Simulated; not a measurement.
# Mo2As: a trial structure relaxed, part 3 of 3

Aim: relax Mo2As from this start, Cu2Sb type (P4/nmm, No. 129), and see where it ends.

DFT PBE, scalar-relativistic, plane waves, PAW. The steps go on from the part before.

### Step 4. Full relaxation

The input, input.yaml:

```yaml
crystal:
  lattice:
    - [3.7474079156, 0.0, 0.0]
    - [0.0, 3.7474079156, 0.0]
    - [0.0, 0.0, 6.7521867047]
  atoms:
    - { symbol: Mo, position: [0.0, 0.0, 0.0] }
    - { symbol: Mo, position: [0.5, 0.5, 0.0] }
    - { symbol: Mo, position: [0.0, 0.5, 0.3321699927] }
    - { symbol: Mo, position: [0.5, 0.0, 0.6678300073] }
    - { symbol: As, position: [0.0, 0.5, 0.7084269648] }
    - { symbol: As, position: [0.5, 0.0, 0.2915730352] }
basis:
  ecutwfc: 420
kpoints:
  mp_grid: { grid: [10, 10, 6] }
hamiltonian:
  xc: pbe
scf:
  occupations: { method: gaussian, width: 0.1 }
output:
  forces: true
  stress: true
  eigenvalues: true
relax:
  adjacent_minimum: "off"
  f_tol: 0.01
  max_steps: 80
  cell: { stress_tol: 0.05 }
```

Command:

```console
$ dft run input.yaml --threads 1 --pin off --max-ram 2560MiB --backend cpu --events-out ev --progress --plain --runs-dir out
```

The log of the run:

```text
Warning: RAYON_NUM_THREADS=1 ignored (pool sized by the plan → 1); use --threads N
Engine: dft, aarch64-unknown-linux-gnu
Pseudopotentials: kind: paw
Pseudopotential: Mo, paw, valence charge 14, recommended cutoff 420 eV (normal), Mo.paw
Pseudopotential: As, paw, valence charge 15, recommended cutoff 420 eV (normal), As.paw
Functional definition: PBE
  parameter kappa = 0.804
  parameter beta = 0.06672455060314922
  exchange = pbe_x(kappa = kappa, mu = beta*pi^2/3)
  correlation = pbe_c(beta = beta)
Crystal: 6 atoms, lattice volume = 94.821 Å³
Basis set: ecut = 420 eV, 1831 PW (Γ), exchange–correlation on 54×54×96 points (8 copies of the dense FFT grid, shifted against one another)
Bands: 52, of which v1, the nominal top of the filled ones, is band 43 counted from 1 (42 counted from 0)
Symmetry: 16 space group operations
Space group: P4/nmm (ITA 129), of the structure as read, at distance tolerance 4.6e-5 Å
k-points: 84 of 600
Non-local potential: Mo, projectors of the file, l = 0: 3, l = 1: 2, l = 2: 2, l = 3: 1
Non-local potential: As, projectors of the file, l = 0: 2, l = 1: 2, l = 2: 3, l = 3: 1
PAW form: soft (Blöchl's): semilocal exchange-correlation on the pseudo side does not see the compensation charge
PAW one-centre angular grid: Mo, 590 points (default); XC on 64 Gauss nodes
PAW one-centre angular grid: As, 590 points (default); XC on 64 Gauss nodes
Initial density: superposition of atomic densities (neutral atoms: chi_scale 0, normalization atom), corrected by the library's trained network
Initial wavefunctions: pseudopotential atomic-orbital guess
Functional: x = pbe(κ = 0.804, μ = 0.2195149727645171), c = pbe(β = 0.06672455060314922)
SCF iter   1: F=—  HF=-29536.287493 eV  |F-HF|=—  |Δ(HF+E_count)|=         —  Δρ=7.61e-3  dr2=1.03e-1  ethr=1.77e-3  ⟨swp⟩=5.5  Hψ=14562  notcnv=0
preconditioner: auto → Kerker (q_TF=auto, 2.684 Å⁻¹)  [metal: Δε(μ)=0.024 eV  Ē_g=5.939 eV  σ=0.100 eV  W_gap=0.13  n_scr=36 (ndim 8)  ℏωp=22.2 eV  f_vac=0.000  D(μ)=4.21/eV (n_scr^D=38)]
SCF iter   2: F=—  HF=-29536.284606 eV  |F-HF|=—  |Δ(HF+E_count)|=   2.89e-3  Δρ=4.13e-3  dr2=2.94e-2  ethr=1.20e-4  ⟨swp⟩=1.0  Hψ=5040  notcnv=0
SCF iter   3: F=—  HF=-29536.283057 eV  |F-HF|=—  |Δ(HF+E_count)|=   1.55e-3  Δρ=6.72e-4  dr2=6.29e-4  ethr=3.42e-5  ⟨swp⟩=1.2  Hψ=4259  notcnv=0
SCF iter   4: F=—  HF=-29536.282976 eV  |F-HF|=—  |Δ(HF+E_count)|=   8.03e-5  Δρ=1.64e-4  dr2=4.47e-5  ethr=7.31e-7  ⟨swp⟩=2.0  Hψ=5507  notcnv=0
SCF iter   5: F=—  HF=-29536.282988 eV  |F-HF|=—  |Δ(HF+E_count)|=   1.12e-5  Δρ=5.81e-5  dr2=4.99e-6  ethr=5.19e-8  ⟨swp⟩=2.0  Hψ=7338  notcnv=0
SCF iter   6: F=—  HF=-29536.282984 eV  |F-HF|=—  |Δ(HF+E_count)|=   3.41e-6  Δρ=2.69e-5  dr2=7.29e-7  ethr=5.80e-9  ⟨swp⟩=2.0  Hψ=7517  notcnv=0
SCF iter   7: F=-29536.282984 eV  HF=-29536.282984 eV  |F-HF|=3.29e-8  |Δ(HF+E_count)|=   2.07e-7  Δρ=8.94e-6  dr2=8.75e-8  ethr=1.16e-10  ⟨swp⟩=6.6  Hψ=17477  notcnv=0
SCF 1 converged in 7 iterations: F = -29536.282984 eV  dr2 = 8.75e-8
relax step   1: F+E_penalty+E_count = -29536.28298391 eV  Δ(F+E_penalty+E_count) = +0.000e0 eV  max|allowed force component| = 1.916e-1 eV/Å  Δτ_max = 0.0000 Å  P = +0.032 GPa  Ω = 94.821 Å³  (7 SCF iters, dr2 threshold 1.00e-7 eV, accepted)
Crystal: 6 atoms, lattice volume = 94.647 Å³
Basis set: ecut = 420 eV, 1823 PW (Γ), exchange–correlation on 54×54×96 points (8 copies of the dense FFT grid, shifted against one another)
Initial density: handed on by an earlier stage of this run
Initial wavefunctions: those handed on with the density
iter 1 solved again at ethr=1.58e-4 eV; its pass at ethr=3.10e-3 eV (dr2=1.36e-1 eV) is discarded
SCF iter   1: F=—  HF=-29536.280207 eV  |F-HF|=—  |Δ(HF+E_count)|=         —  Δρ=6.41e-3  dr2=1.34e-1  ethr=1.58e-4  ⟨swp⟩=1.0  Hψ=17308  notcnv=0
preconditioner: auto → Kerker (q_TF=auto, 2.685 Å⁻¹)  [metal: Δε(μ)=0.016 eV  Ē_g=5.952 eV  σ=0.100 eV  W_gap=0.09  n_scr=36 (ndim 8)  ℏωp=22.3 eV  f_vac=0.000  D(μ)=4.04/eV (n_scr^D=36)]
SCF iter   2: F=—  HF=-29536.273493 eV  |F-HF|=—  |Δ(HF+E_count)|=   6.71e-3  Δρ=3.63e-3  dr2=4.64e-2  ethr=1.56e-4  ⟨swp⟩=1.0  Hψ=4368  notcnv=0
SCF iter   3: F=—  HF=-29536.269659 eV  |F-HF|=—  |Δ(HF+E_count)|=   3.83e-3  Δρ=5.12e-4  dr2=8.43e-4  ethr=5.39e-5  ⟨swp⟩=1.0  Hψ=4380  notcnv=0
SCF iter   4: F=—  HF=-29536.269527 eV  |F-HF|=—  |Δ(HF+E_count)|=   1.32e-4  Δρ=1.93e-4  dr2=8.17e-5  ethr=9.80e-7  ⟨swp⟩=2.0  Hψ=7487  notcnv=0
SCF iter   5: F=—  HF=-29536.269471 eV  |F-HF|=—  |Δ(HF+E_count)|=   5.61e-5  Δρ=1.18e-4  dr2=1.90e-5  ethr=9.50e-8  ⟨swp⟩=2.0  Hψ=7509  notcnv=0
SCF iter   6: F=-29536.269467 eV  HF=-29536.269467 eV  |F-HF|=1.73e-7  |Δ(HF+E_count)|=   3.40e-6  Δρ=2.66e-5  dr2=5.61e-7  ethr=6.98e-10  ⟨swp⟩=4.0  Hψ=19312  notcnv=0
SCF 2 converged in 6 iterations: F = -29536.269467 eV  dr2 = 5.61e-7
relax step   2: F+E_penalty+E_count = -29536.26946730 eV  Δ(F+E_penalty+E_count) = +1.352e-2 eV  max|allowed force component| = 3.714e-1 eV/Å  Δτ_max = 0.0451 Å  P = +1.251 GPa  Ω = 94.647 Å³  energy of the carried Pulay correction = +4.223e-5 eV  (6 SCF iters, dr2 threshold 6.00e-7 eV, rejected (line search))
Crystal: 6 atoms, lattice volume = 95.206 Å³
iter 1 solved again at ethr=7.33e-5 eV; its pass at ethr=3.10e-3 eV (dr2=6.30e-2 eV) is discarded
SCF iter   1: F=—  HF=-29536.291176 eV  |F-HF|=—  |Δ(HF+E_count)|=         —  Δρ=4.23e-3  dr2=6.31e-2  ethr=7.33e-5  ⟨swp⟩=1.1  Hψ=16718  notcnv=0
preconditioner: auto → Kerker (q_TF=auto, 2.682 Å⁻¹)  [metal: Δε(μ)=0.006 eV  Ē_g=5.929 eV  σ=0.100 eV  W_gap=0.03  n_scr=36 (ndim 8)  ℏωp=22.2 eV  f_vac=0.000  D(μ)=4.11/eV (n_scr^D=38)]
SCF iter   2: F=—  HF=-29536.288290 eV  |F-HF|=—  |Δ(HF+E_count)|=   2.89e-3  Δρ=2.36e-3  dr2=2.11e-2  ethr=7.33e-5  ⟨swp⟩=1.0  Hψ=4368  notcnv=0
SCF iter   3: F=—  HF=-29536.286683 eV  |F-HF|=—  |Δ(HF+E_count)|=   1.61e-3  Δρ=3.40e-4  dr2=3.05e-4  ethr=2.45e-5  ⟨swp⟩=1.0  Hψ=4370  notcnv=0
SCF iter   4: F=—  HF=-29536.286618 eV  |F-HF|=—  |Δ(HF+E_count)|=   6.45e-5  Δρ=9.20e-5  dr2=1.86e-5  ethr=3.55e-7  ⟨swp⟩=2.0  Hψ=5489  notcnv=0
SCF iter   5: F=—  HF=-29536.286624 eV  |F-HF|=—  |Δ(HF+E_count)|=   6.06e-6  Δρ=3.75e-5  dr2=2.12e-6  ethr=2.16e-8  ⟨swp⟩=2.0  Hψ=7641  notcnv=0
SCF iter   6: F=—  HF=-29536.286623 eV  |F-HF|=—  |Δ(HF+E_count)|=   1.09e-6  Δρ=1.85e-5  dr2=3.11e-7  ethr=2.46e-9  ⟨swp⟩=2.0  Hψ=7662  notcnv=0
SCF iter   7: F=—  HF=-29536.286623 eV  |F-HF|=—  |Δ(HF+E_count)|=   1.74e-9  Δρ=4.44e-6  dr2=2.38e-8  ethr=3.62e-10  ⟨swp⟩=2.6  Hψ=7258  notcnv=0
SCF iter   8: F=—  HF=-29536.286623 eV  |F-HF|=—  |Δ(HF+E_count)|=  7.68e-10  Δρ=8.94e-7  dr2=9.87e-10  ethr=2.77e-11  ⟨swp⟩=2.0  Hψ=5793  notcnv=0
SCF iter   9: F=-29536.286623 eV  HF=-29536.286623 eV  |F-HF|=3.64e-12  |Δ(HF+E_count)|=  1.78e-10  Δρ=1.83e-7  dr2=2.47e-11  ethr=1.00e-12  ⟨swp⟩=3.0  Hψ=16461  notcnv=0
the search or the solves at the SCF's close seem to have found levels that the self-consistency loop had missed (the run counts 1). By its estimate they hold under 1e-12 electrons; where the run keeps them, the occupations were computed again with them
SCF 3 converged in 9 iterations: F = -29536.286623 eV  dr2 = 2.47e-11
relax step   3: F+E_penalty+E_count = -29536.28662315 eV  Δ(F+E_penalty+E_count) = -3.639e-3 eV  max|allowed force component| = 2.275e-2 eV/Å  Δτ_max = 0.0202 Å  P = -0.546 GPa  Ω = 95.206 Å³  energy of the carried Pulay correction = -9.295e-5 eV  (9 SCF iters, accepted)
Crystal: 6 atoms, lattice volume = 94.907 Å³
iter 1 solved again at ethr=1.10e-7 eV; its pass at ethr=3.10e-3 eV (dr2=9.47e-5 eV) is discarded
SCF iter   1: F=—  HF=-29536.287267 eV  |F-HF|=—  |Δ(HF+E_count)|=         —  Δρ=2.96e-4  dr2=8.75e-5  ethr=1.10e-7  ⟨swp⟩=2.9  Hψ=17841  notcnv=0
preconditioner: auto → Kerker (q_TF=auto, 2.684 Å⁻¹)  [metal: Δε(μ)=0.037 eV  Ē_g=5.945 eV  σ=0.100 eV  W_gap=0.20  n_scr=36 (ndim 8)  ℏωp=22.2 eV  f_vac=0.000  D(μ)=4.11/eV (n_scr^D=38)]
SCF iter   2: F=—  HF=-29536.287266 eV  |F-HF|=—  |Δ(HF+E_count)|=   4.89e-7  Δρ=1.78e-4  dr2=3.66e-5  ethr=1.02e-7  ⟨swp⟩=1.0  Hψ=4370  notcnv=0
SCF iter   3: F=—  HF=-29536.287261 eV  |F-HF|=—  |Δ(HF+E_count)|=   4.99e-6  Δρ=2.91e-5  dr2=1.87e-6  ethr=4.26e-8  ⟨swp⟩=2.3  Hψ=7268  notcnv=0
iter 4 did not close the SCF: its close was put off for the readings that it lacked (scf_convergence_deferred on its scf_iter line)
SCF iter   4: F=-29536.287260 eV  HF=-29536.287260 eV  |F-HF|=1.52e-7  |Δ(HF+E_count)|=   7.78e-7  Δρ=1.11e-5  dr2=2.10e-7  ethr=2.18e-9  ⟨swp⟩=2.0  Hψ=7470  notcnv=0
iter 5 did not close the SCF: its close was put off for the readings that it lacked (scf_convergence_deferred on its scf_iter line)
SCF iter   5: F=-29536.287260 eV  HF=-29536.287260 eV  |F-HF|=9.07e-9  |Δ(HF+E_count)|=   2.90e-9  Δρ=3.79e-6  dr2=1.73e-8  ethr=2.44e-10  ⟨swp⟩=2.4  Hψ=7479  notcnv=0
SCF iter   6: F=-29536.287260 eV  HF=-29536.287260 eV  |F-HF|=7.09e-10  |Δ(HF+E_count)|=   1.32e-9  Δρ=7.42e-7  dr2=1.09e-9  ethr=2.02e-11  ⟨swp⟩=1.8  Hψ=10546  notcnv=0
SCF 4 converged in 6 iterations: F = -29536.287260 eV  dr2 = 1.09e-9
relax step   4: F+E_penalty+E_count = -29536.28726030 eV  Δ(F+E_penalty+E_count) = -6.372e-4 eV  max|allowed force component| = 5.110e-3 eV/Å  Δτ_max = 0.0028 Å  P = +0.085 GPa  Ω = 94.907 Å³  energy of the carried Pulay correction = -2.074e-5 eV  (6 SCF iters, dr2 threshold 6.00e-7 eV, accepted)
Crystal: 6 atoms, lattice volume = 94.945 Å³
iter 1 solved again at ethr=3.25e-8 eV; its pass at ethr=3.10e-3 eV (dr2=2.80e-5 eV) is discarded
SCF iter   1: F=—  HF=-29536.287254 eV  |F-HF|=—  |Δ(HF+E_count)|=         —  Δρ=8.03e-5  dr2=2.79e-5  ethr=3.25e-8  ⟨swp⟩=2.0  Hψ=17227  notcnv=0
preconditioner: auto → Kerker (q_TF=auto, 2.684 Å⁻¹)  [metal: Δε(μ)=0.038 eV  Ē_g=5.942 eV  σ=0.100 eV  W_gap=0.21  n_scr=36 (ndim 8)  ℏωp=22.2 eV  f_vac=0.000  D(μ)=4.12/eV (n_scr^D=38)]
SCF iter   2: F=—  HF=-29536.287264 eV  |F-HF|=—  |Δ(HF+E_count)|=   9.88e-6  Δρ=4.26e-5  dr2=8.93e-6  ethr=3.24e-8  ⟨swp⟩=1.0  Hψ=4368  notcnv=0
SCF iter   3: F=—  HF=-29536.287263 eV  |F-HF|=—  |Δ(HF+E_count)|=   5.71e-7  Δρ=6.48e-6  dr2=1.49e-7  ethr=1.04e-8  ⟨swp⟩=1.0  Hψ=4369  notcnv=0
iter 4 did not close the SCF: its close was put off for the readings that it lacked (scf_convergence_deferred on its scf_iter line)
SCF iter   4: F=-29536.287263 eV  HF=-29536.287263 eV  |F-HF|=1.63e-8  |Δ(HF+E_count)|=   2.51e-8  Δρ=2.15e-6  dr2=1.01e-8  ethr=1.73e-10  ⟨swp⟩=2.0  Hψ=7516  notcnv=0
iter 5 did not close the SCF: its close was put off for the readings that it lacked (scf_convergence_deferred on its scf_iter line)
SCF iter   5: F=-29536.287263 eV  HF=-29536.287263 eV  |F-HF|=1.04e-9  |Δ(HF+E_count)|=   6.13e-9  Δρ=1.25e-6  dr2=2.12e-9  ethr=1.17e-11  ⟨swp⟩=2.0  Hψ=7613  notcnv=0
SCF iter   6: F=-29536.287263 eV  HF=-29536.287263 eV  |F-HF|=1.46e-11  |Δ(HF+E_count)|=  4.22e-10  Δρ=3.29e-7  dr2=9.42e-11  ethr=2.47e-12  ⟨swp⟩=2.0  Hψ=12011  notcnv=0
SCF 5 converged in 6 iterations: F = -29536.287263 eV  dr2 = 9.42e-11
relax step   5: F+E_penalty+E_count = -29536.28726295 eV  Δ(F+E_penalty+E_count) = -2.645e-6 eV  max|allowed force component| = 1.270e-3 eV/Å  Δτ_max = 0.0003 Å  P = -0.005 GPa  Ω = 94.945 Å³  energy of the carried Pulay correction = -2.983e-5 eV  (6 SCF iters, dr2 threshold 3.22e-8 eV, accepted)
Initial wavefunctions: pseudopotential atomic-orbital guess (no wavefunctions were taken with the density)
iter 1 solved again at ethr=5.79e-8 eV; its pass at ethr=3.10e-3 eV (dr2=4.98e-5 eV) is discarded
SCF iter   1: F=—  HF=-29536.287284 eV  |F-HF|=—  |Δ(HF+E_count)|=         —  Δρ=5.74e-6  dr2=3.00e-9  ethr=5.79e-8  ⟨swp⟩=3.5  Hψ=25530  notcnv=0
eigensolver tolerance schedule: the retry pair's looser diagonalisation over-reported the residual by 16580.43 of it (diagonalisation noise at 0.45 of the residual, at the tolerance the schedule requests for it); recorded, not acted on — ethr = c·dr2/N_el stays at c = 1.0e-1
SCF iter   2: F=—  HF=-29536.287296 eV  |F-HF|=—  |Δ(HF+E_count)|=   1.21e-5  Δρ=2.91e-6  dr2=7.81e-10  ethr=3.49e-12  ⟨swp⟩=3.0  Hψ=9512  notcnv=0
iter 3 did not close the SCF: its close was put off for the readings that it lacked (scf_convergence_deferred on its scf_iter line)
SCF iter   3: F=-29536.287296 eV  HF=-29536.287296 eV  |F-HF|=3.20e-10  |Δ(HF+E_count)|=   1.02e-8  Δρ=5.75e-7  dr2=4.49e-11  ethr=1.00e-12  ⟨swp⟩=2.4  Hψ=7990  notcnv=0
iter 4 did not close the SCF: its close was put off for the readings that it lacked (scf_convergence_deferred on its scf_iter line)
SCF iter   4: F=-29536.287296 eV  HF=-29536.287296 eV  |F-HF|=3.64e-12  |Δ(HF+E_count)|=  3.38e-10  Δρ=7.08e-8  dr2=4.07e-12  ethr=1.00e-12  ⟨swp⟩=1.0  Hψ=4368  notcnv=0
iter 5 did not close the SCF: its close was put off for the readings that it lacked (scf_convergence_deferred on its scf_iter line)
SCF iter   5: F=-29536.287296 eV  HF=-29536.287296 eV  |F-HF|=7.28e-12  |Δ(HF+E_count)|=  1.09e-11  Δρ=1.70e-8  dr2=4.29e-13  ethr=1.00e-12  ⟨swp⟩=1.0  Hψ=4368  notcnv=0
iter 6 did not close the SCF: its close was put off for the readings that it lacked (scf_convergence_deferred on its scf_iter line)
SCF iter   6: F=-29536.287296 eV  HF=-29536.287296 eV  |F-HF|=3.64e-12  |Δ(HF+E_count)|=    0.00e0  Δρ=3.72e-9  dr2=3.22e-14  ethr=1.00e-12  ⟨swp⟩=1.0  Hψ=4368  notcnv=0
SCF iter   7: F=-29536.287296 eV  HF=-29536.287296 eV  |F-HF|=3.64e-12  |Δ(HF+E_count)|=    0.00e0  Δρ=1.39e-9  dr2=2.60e-15  ethr=1.00e-12  ⟨swp⟩=1.5  Hψ=9172  notcnv=0
SCF 6 converged in 7 iterations: F = -29536.287296 eV  dr2 = 2.60e-15
relax step   6: F+E_penalty+E_count = -29536.28729574 eV  Δ(F+E_penalty+E_count) = -3.279e-5 eV  max|allowed force component| = 1.268e-3 eV/Å  Δτ_max = 0.0000 Å  P = -0.005 GPa  Ω = 94.945 Å³  stress off target by 8.85e-3 GPa  SCF on the basis re-selected at this cell (its energy is not comparable with the rows above)  (7 SCF iters)
basis re-selected at this cell: Δ(F+E_penalty+E_count) = -3.279e-5 eV, ΔP = -0.000 GPa vs the last step (what re-selecting the basis moved, of the pressure what is left beyond the Pulay correction that the steps carried, after the strain that the cell walked since its last selection, with what the two solves' SCF thresholds leave and, on support functions, any second-order correction that the steps lacked; it is no measure of the basis error at this ecutwfc). This SCF's stress stands 8.85e-3 GPa from its target on what of the cell is left free (relax.cell.stress_tol is 5.00e-2 GPa) and its largest allowed force component is 1.27e-3 eV/Å (relax.f_tol is 1.00e-2 eV/Å): within both
SCF converged after 7 iterations
Free energy (F): -29536.287296 eV
Harris-Foulkes:  -29536.287296 eV  (|F-HF|=3.64e-12)
Internal energy: -29536.266679 eV  (E = F + TS)
E sigma→0 (E₀):  -29536.276987 eV
Entropy (-TS):   -0.020617 eV (-3.436 meV/atom)
Fermi energy:    19.376718 eV
--- Per-component energies (eV) ---
  E_band       = -542.298630
  E_kinetic    = 1981.481796
  E_local      = -6050.248973  (includes V_loc(G=0)·N_el)
  E_nonlocal   = -761.754751
  E_hartree    = 2743.584547
  E_xc         = -894.675175
  E_vxc        = -1078.127770  (∫ρ·V_xc dr)
  E_paw        = -16481.597637  (= ΣΔE_a)
  E_vpaw       = -120.818225  (= ΣTr[D̂ρ^β])
  E_aug_tail   = 0.000197  (compensation charges beyond the density's cutoff)
  E_ewald      = -10073.056683
  E_smearing   = -0.020617  (= −TS)
  E_closure    = -0.000000  (closes the sum)
  Σ components = -29536.287296   (vs F -29536.287296, Δ=0.00e0)
--- Forces (eV/Å), atoms counted from 1 ---
  atom   1  Mo    -0.00000000     0.00000000    -0.00000000
  atom   2  Mo     0.00000000     0.00000000     0.00000000
  atom   3  Mo    -0.00000000     0.00000000    -0.00098611
  atom   4  Mo     0.00000000     0.00000000     0.00098611
  atom   5  As    -0.00000000     0.00000000     0.00126824
  atom   6  As     0.00000000     0.00000000    -0.00126824
  max |Σ_I F_I| component: 4.19e-17 eV/Å
--- Stress (GPa, compression-positive) ---
       -0.008849      -0.000000       0.000000
       -0.000000      -0.008849       0.000000
        0.000000       0.000000       0.001647
  P = ⅓ Tr σ = -0.0054 GPa (-0.054 kbar)
--- Band table (eV; the first three rows and the last of 84) ---
  k-point 0: bands = ["-41.8978", "-41.6659", "-41.6623", "-41.5710", "-17.0172", "-17.0086", "-17.0086", "-17.0070", "-16.9993", "-16.9986", "-16.9957", "-16.9908", "-16.9908", "-16.9878", "-16.4154", "-16.4154", "-16.2044", "-15.8136", "-15.8136", "-15.8113", "-15.8113", "-15.7612", "-15.7090", "-15.5301", "-15.3232", "-15.3232", "5.9056", "6.9533", "12.8362", "13.7744", "14.6290", "14.6290", "15.1523", "15.5415", "15.7131", "15.9836", "16.9885", "16.9885", "17.3519", "17.9023", "17.9023", "18.4111", "18.8277", "19.0280", "20.8402", "20.8402", "20.8579", "20.8579", "20.9498", "21.0865", "21.0865", "21.1195"]
  k-point 1: bands = ["-41.8977", "-41.6702", "-41.6581", "-41.5710", "-17.0173", "-17.0082", "-17.0082", "-17.0064", "-16.9993", "-16.9986", "-16.9958", "-16.9917", "-16.9917", "-16.9876", "-16.4141", "-16.4141", "-16.2080", "-15.8306", "-15.8306", "-15.7949", "-15.7949", "-15.7497", "-15.7090", "-15.5386", "-15.3236", "-15.3236", "5.9728", "6.8899", "12.7488", "13.5715", "14.6724", "14.6724", "15.1563", "15.6275", "15.9095", "16.2308", "17.0182", "17.0182", "17.1645", "17.7414", "17.7414", "18.3222", "18.9196", "18.9963", "20.1049", "20.1049", "21.1114", "21.2667", "21.3303", "21.3303", "21.6473", "21.6473"]
  k-point 2: bands = ["-41.8974", "-41.6744", "-41.6542", "-41.5710", "-17.0176", "-17.0072", "-17.0072", "-17.0051", "-16.9993", "-16.9986", "-16.9961", "-16.9937", "-16.9937", "-16.9874", "-16.4113", "-16.4113", "-16.2151", "-15.8443", "-15.8443", "-15.7824", "-15.7824", "-15.7239", "-15.7090", "-15.5588", "-15.3242", "-15.3242", "6.1537", "6.7148", "12.6729", "13.1528", "14.7685", "14.7685", "15.1646", "15.8779", "16.3659", "16.6063", "16.7352", "17.0318", "17.0318", "17.5166", "17.5166", "18.1980", "18.9203", "19.0500", "19.5387", "19.5387", "21.4160", "21.6883", "21.8308", "21.8308", "22.2930", "22.2930"]
  k-point 83: bands = ["-41.7248", "-41.7248", "-41.6669", "-41.6669", "-17.0301", "-17.0301", "-17.0061", "-17.0061", "-16.9982", "-16.9982", "-16.9882", "-16.9882", "-16.9835", "-16.9835", "-16.6084", "-16.6084", "-16.0932", "-16.0932", "-15.8377", "-15.8377", "-15.6834", "-15.6834", "-15.6466", "-15.6466", "-15.2178", "-15.2178", "7.2154", "7.2154", "13.6408", "13.6408", "14.7004", "14.7004", "14.7634", "14.7634", "16.3865", "16.3865", "16.4406", "16.4406", "16.8953", "16.8953", "19.5620", "19.5620", "19.5677", "19.5677", "19.6895", "19.6895", "20.5502", "20.5502", "21.1724", "21.1724", "21.5107", "21.5107"]
--- Relaxed structure (5 steps of the walk, 4 accepted, 1 SCFs on fresh bases) ---
  F+E_penalty+E_count = -29536.28729574 eV   max|allowed force component| = 1.268e-3 eV/Å   (the final SCF, on the basis selected at the relaxed cell)
  cell:  # Å, volume = 94.9448 Å³
    - [3.7517267243399113, -4.9459837265589126e-36, 0.0]
    - [-4.9459837265589126e-36, 3.7517267243399113, 0.0]
    - [0.0, 0.0, 6.745415031865413]
  atoms:
    - { symbol: Mo, position: [-1.1961739666704931e-36, -6.691882331023736e-38, 9.634231574765158e-20] }
    - { symbol: Mo, position: [0.49999999999999994, 0.49999999999999994, 9.634231574765165e-20] }
    - { symbol: Mo, position: [-2.0493889638760194e-36, 0.49999999999999994, 0.32964206046487665] }
    - { symbol: Mo, position: [0.49999999999999994, -6.691882331023729e-38, 0.6703579395351235] }
    - { symbol: As, position: [3.621981311666597e-36, 0.49999999999999994, 0.7072098217056555] }
    - { symbol: As, position: [0.49999999999999994, 2.3421588158583084e-37, 0.29279017829434445] }
```

It took 3.1 min on 1 thread of Arm Neoverse V1, shared host; peak memory 0.57 GiB.

Relaxation path:

| step | E - E(step 1) (eV/cell) | largest force component (eV/Å) | pressure (GPa) | volume (Å³) |
| --- | --- | --- | --- | --- |
| 1 | 0.0000 | 0.1916 | 0.03 | 94.82 |
| 2 | 0.0135 | 0.3714 | 1.25 | 94.65 |
| 3 | -0.0036 | 0.0228 | -0.55 | 95.21 |
| 4 | -0.0043 | 0.0051 | 0.08 | 94.91 |
| 5 | -0.0043 | 0.0013 | -0.01 | 94.94 |
| 6 | -0.0043 | 0.0013 | -0.01 | 94.94 |

Step 1 is the start. Step 6 repeats the geometry before it on a plane-wave basis chosen anew for that cell, so its energy need not be comparable with the rows above. Step 2 was tried and not accepted.

|  | before | after | change |
| --- | --- | --- | --- |
| a (Å) | 3.747 | 3.752 | +0.1 % |
| b (Å) | 3.747 | 3.752 | +0.1 % |
| c (Å) | 6.752 | 6.745 | -0.1 % |
| volume (Å³/atom) | 15.80 | 15.82 | +0.1 % |
| shortest distance (Å) | 2.541 | 2.547 | +0.2 % |
| space group (0.01 Å) | P4/nmm | P4/nmm | same |

The run keeps the 16 symmetry operations of the start, so it could not have lowered the symmetry.

### Step 5. Results

What follows sums up all 3 parts. Changes of volume or cell count from the first structure of part 1.

Formation energies count from the elements, computed with the same settings in runs not shown here.

```
                          quantity                                                                      value
                              cell  a = 3.752 Å, b = 3.752 Å, c = 6.745 Å, α = 90.00°, β = 90.00°, γ = 90.00°
                       space group                                                           P4/nmm (No. 129)
                            volume                                                              15.82 Å³/atom
                   gap on the mesh                                                               none (metal)
formation energy from the elements                                                             +0.015 eV/atom
```

In words: The space group stayed P4/nmm, and from the first guess the volume went from 15.50 to 15.82 Å³/atom. The formation energy of +0.01 eV/atom is positive, so the elements lie lower than this structure; another structure of the compound can lie lower.
